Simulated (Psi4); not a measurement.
**One shape, several levels: ZnHOF (SMILES [OH][Zn][F])**

We compute a comparison of 3 runs (HF/def2-SVP, PBEh-3c/def2-mSVP, TPSSh/def2-SVPD) of ZnHOF. 

The calculation is run with Psi4 1.11.

## 1. The molecule

ZnHOF has 4 atoms, charge 0, and is taken as a singlet. SMILES: `[OH][Zn][F]`. Geometry: relaxed at PBE0-D4/def2-TZVP.

Bond lengths: O1–Zn2 1.759 Å, Zn2–F3 1.739 Å, O1–H4 0.959 Å. Angles: O1–Zn2–F3 176.0°, Zn2–O1–H4 115.0°.

## 2. Energy and gradient at HF/def2-SVP (run 1)

Contents of input.dat:

```
memory 1.6 GB

molecule m {
  0 1
  O     -1.142400     0.290900    -0.276000
  Zn     0.408800    -0.296000     0.310600
  F      1.882200    -0.937700     0.974300
  H     -1.093100     0.882500    -1.029300
  symmetry c1
  no_reorient
  no_com
}

set basis def2-SVP
set puream true
set e_convergence 1e-09
set d_convergence 1e-08
set scf_type pk

gradient('hf')
print_variables()
```

The run is started by

```sh
$ psi4 input.dat output.dat -n 1
```

output.dat:

```text
[...]
  Running in c1 symmetry.
[...]
  Nuclear repulsion =  177.670500911699264
[...]
  Multiplicity = 1
[...]
  Nalpha       = 24
  Nbeta        = 24
[...]
    Number of basis functions: 64
[...]
   @RHF iter   1: -1951.01688214480077   -3.23006e+00   3.14265e-02 DIIS/ADIIS
[...]
   @RHF iter  13: -1952.33353004910418   -2.27374e-12   5.83801e-09 DIIS
[...]
    Orbital Energies [Eh]
    ---------------------
    Doubly Occupied:
       1A   -353.331134     2A    -44.401543     3A    -38.980272
       4A    -38.979966     5A    -38.973951     6A    -26.189747
       7A    -20.515829     8A     -5.689723     9A     -3.899326
      10A     -3.898613    11A     -3.894802    12A     -1.443182
      13A     -1.254653    14A     -0.849353    15A     -0.847935
      16A     -0.844659    17A     -0.844637    18A     -0.835884
      19A     -0.614070    20A     -0.567296    21A     -0.557935
      22A     -0.555738    23A     -0.480966    24A     -0.466792
[...]
  @RHF Final Energy: -1952.33353004910418
   => Energetics <=
    Nuclear Repulsion Energy =            177.6705009116992642
    One-Electron Energy =               -3082.1720519686377884
    Two-Electron Energy =                 952.1680210078342270
    Total Energy =                      -1952.3335300491039561
[...]
 Multipole Moments:
 ------------------------------------------------------------------------------------
     Multipole            Electronic (a.u.)      Nuclear  (a.u.)        Total (a.u.)
 ------------------------------------------------------------------------------------
 L = 1.  Multiply by 2.5417464519 to convert [e a0] to [Debye]
 Dipole X            :        -35.9581565           35.8509392           -0.1072173
 Dipole Y            :         27.1909341          -26.6632797            0.5276544
 Dipole Z            :        -28.7179480           28.0612991           -0.6566489
 Magnitude           :                                                    0.8491775
[...]
  -Total Gradient:
     Atom            X                  Y                   Z
    ------   -----------------  -----------------  -----------------
       1        0.002461066880    -0.015235032458     0.019024135037
       2       -0.003992027285     0.004192990545    -0.004902369997
       3       -0.004008699073     0.001175254799    -0.001084284299
       4        0.005539659416     0.009866787155    -0.013037480806
[...]
```

Run time: 7.2 s. Hardware: 1 thread of Intel Xeon Platinum 8259CL at 2.50GHz (Skylake/Cascade Lake), shared host; peak memory 0.24 GiB.

## 3. The energy at PBEh-3c/def2-mSVP (Cholesky decomposition) (run 2)

Contents of job.py:

```python
import psi4

psi4.set_memory('1600 MB')
psi4.set_num_threads(1)
psi4.set_output_file('psi4.out', False)

molecule = psi4.geometry("""
0 1
O     -1.142400     0.290900    -0.276000
Zn     0.408800    -0.296000     0.310600
F      1.882200    -0.937700     0.974300
H     -1.093100     0.882500    -1.029300
symmetry c1
no_reorient
no_com
""")

psi4.set_options({
    'scf_type': 'cd',
    'guess': 'sad',
    'dft_pruning_scheme': 'treutler',
    'df_scf_guess': False,
    'maxiter': 60,
})

e = psi4.energy("pbeh-3c")
print('E =', round(e, 9))
for k, v in sorted(psi4.core.scalar_variables().items()):
    print(f'{k:45s} {v:18.10f}')
```

The run is started by

```sh
$ python job.py
```

psi4.out:

```text
[...]
  Running in c1 symmetry.
[...]
  Nuclear repulsion =  177.670500911699264
[...]
  Multiplicity = 1
[...]
  Nalpha       = 24
  Nbeta        = 24
[...]
    Number of basis functions: 63
[...]
   @RKS iter   1: -1952.19853646922957   -2.11329e+00   3.46039e-02 DIIS/ADIIS
[...]
   @RKS iter  11: -1953.78527917906285   -4.12092e-09   4.46059e-07 DIIS
[...]
    Orbital Energies [Eh]
    ---------------------
    Doubly Occupied:
       1A   -348.746467     2A    -42.829464     3A    -37.708088
       4A    -37.707631     5A    -37.703518     6A    -25.008843
       7A    -19.465886     8A     -5.090372     9A     -3.434597
      10A     -3.433448    11A     -3.427888    12A     -1.198694
      13A     -1.052726    14A     -0.636058    15A     -0.624719
      16A     -0.623608    17A     -0.620858    18A     -0.620565
      19A     -0.498177    20A     -0.435855    21A     -0.409036
      22A     -0.407259    23A     -0.370482    24A     -0.343332
[...]
  @RKS Final Energy: -1953.78527917906285
   => Energetics <=
    Nuclear Repulsion Energy =            177.6705009116992642
    One-Electron Energy =               -3081.5928965836060343
    Two-Electron Energy =                1002.7317346163634966
    DFT Exchange-Correlation Energy =     -52.6030432268737016
    Empirical Dispersion Energy =           0.0084251033544658
    VV10 Nonlocal Energy =                  0.0000000000000000
    Total Energy =                      -1953.7852791790626270
[...]
 Multipole Moments:
 ------------------------------------------------------------------------------------
     Multipole            Electronic (a.u.)      Nuclear  (a.u.)        Total (a.u.)
 ------------------------------------------------------------------------------------
 L = 1.  Multiply by 2.5417464519 to convert [e a0] to [Debye]
 Dipole X            :        -35.9489332           35.8509392           -0.0979940
 Dipole Y            :         27.1555077          -26.6632797            0.4922279
 Dipole Z            :        -28.6740726           28.0612991           -0.6127734
 Magnitude           :                                                    0.7920748
[...]
```

On the terminal:

```text
E = -1953.785279179
CURRENT ENERGY                                  -1953.7852791791
CURRENT REFERENCE ENERGY                        -1953.7852791791
DD SOLVATION ENERGY                                 0.0000000000
DFT FUNCTIONAL TOTAL ENERGY                     -1953.7937042824
DFT TOTAL ENERGY                                -1953.7852791791
DFT VV10 ENERGY                                     0.0000000000
DFT XC ENERGY                                     -52.6030432269
DISPERSION CORRECTION ENERGY                        0.0084251034
GRID ELECTRONS ALPHA                               23.9993042761
GRID ELECTRONS BETA                                23.9993042761
GRID ELECTRONS TOTAL                               47.9986085522
NUCLEAR REPULSION ENERGY                          177.6705009117
ONE-ELECTRON ENERGY                             -3081.5928965836
PBEH3C DISPERSION CORRECTION ENERGY                -0.0006561793
PCM POLARIZATION ENERGY                             0.0000000000
PE ENERGY                                           0.0000000000
SCF ITERATION ENERGY                            -1953.7852791791
SCF ITERATIONS                                     11.0000000000
SCF TOTAL ENERGY                                -1953.7852791791
TWO-ELECTRON ENERGY                              1002.7317346164
XC GRID RADIAL POINTS                              75.0000000000
XC GRID SPHERICAL POINTS                          302.0000000000
XC GRID TOTAL POINTS                            48868.0000000000
```

Run time: 11 s. Hardware: 1 thread of Intel Xeon Platinum 8259CL at 2.50GHz (Skylake/Cascade Lake), shared host; peak memory 0.29 GiB.

## 4. The energy at TPSSh/def2-SVPD (run 3)

Contents of job.dat:

```
memory 1.6 GB

molecule {
  0 1
  O     -1.142400     0.290900    -0.276000
  Zn     0.408800    -0.296000     0.310600
  F      1.882200    -0.937700     0.974300
  H     -1.093100     0.882500    -1.029300
  symmetry c1
  no_reorient
  no_com
}

set {
  basis def2-SVPD
  reference rks
  puream true
  e_convergence 1e-09
  d_convergence 1e-08
  scf_type pk
  dft_radial_points 99
  dft_spherical_points 590
}

e, wfn = energy('tpssh', return_wfn=True)
oeprop(wfn, 'DIPOLE', 'MAYER_INDICES', 'WIBERG_LOWDIN_INDICES', title='TPSSH')
```

The run is started by

```sh
$ psi4 job.dat job.out -n 1
```

job.out:

```text
[...]
  Running in c1 symmetry.
[...]
  Nuclear repulsion =  177.670500911699264
[...]
  Multiplicity = 1
[...]
  Nalpha       = 24
  Nbeta        = 24
[...]
    Number of basis functions: 88
[...]
   @RKS iter   1: -1952.85099521849838   -1.29943e+00   2.66593e-02 DIIS/ADIIS
[...]
   @RKS iter  13: -1954.72985262746579   -2.27374e-12   2.57183e-09 DIIS
[...]
    Orbital Energies [Eh]
    ---------------------
    Doubly Occupied:
       1A   -347.070198     2A    -42.106051     3A    -37.071677
       4A    -37.071136     5A    -37.067577     6A    -24.566303
       7A    -19.070213     8A     -4.820366     9A     -3.211252
      10A     -3.209985    11A     -3.206400    12A     -1.069087
      13A     -0.940136    14A     -0.536664    15A     -0.510008
      16A     -0.507679    17A     -0.499642    18A     -0.499596
      19A     -0.433859    20A     -0.377317    21A     -0.347898
      22A     -0.346508    23A     -0.321174    24A     -0.290558
[...]
  @RKS Final Energy: -1954.72985262746579
   => Energetics <=
    Nuclear Repulsion Energy =            177.6705009116992642
    One-Electron Energy =               -3079.0042224911871926
    Two-Electron Energy =                1028.3382696384467181
    DFT Exchange-Correlation Energy =     -81.7344006864243795
    Empirical Dispersion Energy =           0.0000000000000000
    VV10 Nonlocal Energy =                  0.0000000000000000
    Total Energy =                      -1954.7298526274657888
[...]
 Multipole Moments:
 ------------------------------------------------------------------------------------
     Multipole            Electronic (a.u.)      Nuclear  (a.u.)        Total (a.u.)
 ------------------------------------------------------------------------------------
 L = 1.  Multiply by 2.5417464519 to convert [e a0] to [Debye]
 Dipole X            :        -36.0500663           35.8509392           -0.1991271
 Dipole Y            :         27.1178841          -26.6632797            0.4546043
 Dipole Z            :        -28.6163216           28.0612991           -0.5550225
 Magnitude           :                                                    0.7445580
[...]
```

It took 44 s on 1 thread of Intel Xeon Platinum 8259CL at 2.50GHz (Skylake/Cascade Lake), shared host; peak memory 0.91 GiB.

## 5. The series

```
run                                       level      task  integrals   energy (Eh)  dipole moment (D)  HOMO energy (eV)  LUMO energy (eV)  wall time
  1                                 HF/def2-SVP  gradient         pk  -1952.333530               2.16            -12.70              1.41      7.2 s
  2  PBEh-3c/def2-mSVP (Cholesky decomposition)    energy         cd  -1953.785279               2.01             -9.34             -0.45       11 s
  3                             TPSSh/def2-SVPD    energy         pk  -1954.729853               1.89             -7.91             -1.90       44 s
```

## 6. Summary of results

```
            quantity           value
 run 3: total energy  -1954.72985 Eh
run 3: dipole moment          1.89 D
  run 3: HOMO energy        -7.91 eV
  run 3: LUMO energy        -1.90 eV
run 3: HOMO–LUMO gap         6.01 eV
```

**Reading.** The dipole moment (its size) runs from 1.89 D (TPSSh/def2-SVPD) to 2.16 D (HF/def2-SVP). The two ends differ in method and basis. The HOMO–LUMO gap runs from 6.01 eV (TPSSh/def2-SVPD) to 14.11 eV (HF/def2-SVP). Totals of different functionals can't be ranked against each other. All runs together took 62 s, the longest 44 s.
